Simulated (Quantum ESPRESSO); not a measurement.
SiTe, 2 atoms in the cell. The structure is cubic, space group Pm-3m (No. 221). The conventional cell has a = 3.768 Å, b = 3.768 Å, c = 3.768 Å, α = 90.00°, β = 90.00°, γ = 90.00°. Around Si (site symmetry m-3m) lie 8 Te at 3.26 Å. Around Te (site symmetry m-3m) lie 8 Si at 3.26 Å. The cell was built by a generator and needn't be a form met in nature.

```yaml
Program: Quantum ESPRESSO 7.5
Task: phonons
Functional: LDA
Potentials_or_basis: PseudoDojo 0.4.1 SR LDA standard
Cutoff: 1088 eV
Density_cutoff: 4354 eV
k_mesh: 6 × 6 × 6, shifted
Occupations: fermi-dirac, width 0.05 eV
Spin: no spin polarisation
Target_pressure: 10 GPa
Form_of_the_LDA_correlation: PW92
Mixing_beta: 0.5
Most_SCF_iterations: 120
SCF_threshold: 4e-10 Ry
```

Potentials or basis: PseudoDojo 0.4.1 SR LDA standard.

Run with:

```console
$ OMP_NUM_THREADS=1 pw.x -in pw.in > pw.out
$ OMP_NUM_THREADS=1 pw.x -in relax.in > relax.out
$ OMP_NUM_THREADS=1 pw.x -in scf2.in > scf2.out
$ OMP_NUM_THREADS=1 ph.x -in ph.in > ph.out
$ OMP_NUM_THREADS=1 dynmat.x -in dynmat.in > dynmat.out
```

Hardware: 1 thread of Intel(R) Xeon(R) Processor @ 2.50GHz (Skylake/Cascade Lake), on a shared host.

Problem. How long does it take, and how much memory?

Solution. Run time: 9.6 min on 1 thread of Intel(R) Xeon(R) Processor @ 2.50GHz (Skylake/Cascade Lake), with other jobs on the host, peak memory 0.07 GiB. Counts: scf iterations 76, k pools 1, bands 16, ion steps 8, k points 10, g dense 34889.
